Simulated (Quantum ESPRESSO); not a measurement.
## ZrB: phonons at points of the zone under several settings

```xyz
2
Lattice="0.0000 2.3250 2.3250 2.3250 0.0000 2.3250 2.3250 2.3250 0.0000" Properties=species:S:1:pos:R:3 pbc="T T T"
Zr    0.0000    0.0000    0.0000
B     2.3250    2.3250    2.3250
```

All runs used Quantum ESPRESSO 7.5; potentials GBRV 1.5 PBE; k mesh 10 × 10 × 10; relaxed cell; no spin polarisation; cutoff 612 eV; occupations cold, width 0.2 eV.

| level | point | frequencies (cm⁻¹) |
| --- | --- | --- |
| PBE | Γ (0.000, 0.000, 0.000) | 0 0 0 423 423 423 |
| PBE | L (0.500, 0.500, 0.500) | ? |
| PBE | K (0.375, 0.375, 0.750) | 177 189 199 420 457 492 |

Q: What stands in the row left open?

A: Frequencies 191 191 192 408 408 469 cm⁻¹.

Caveats: the q point doesn't lie on the k mesh, which can shift a metal's frequencies strongly unless the mesh is converged (some runs).

Cost: 3 timed runs behind this (PBE phonon) took 3 to 19 min of wall time each, on one thread of Arm Neoverse V2. The hosts were shared, so the times are rough.
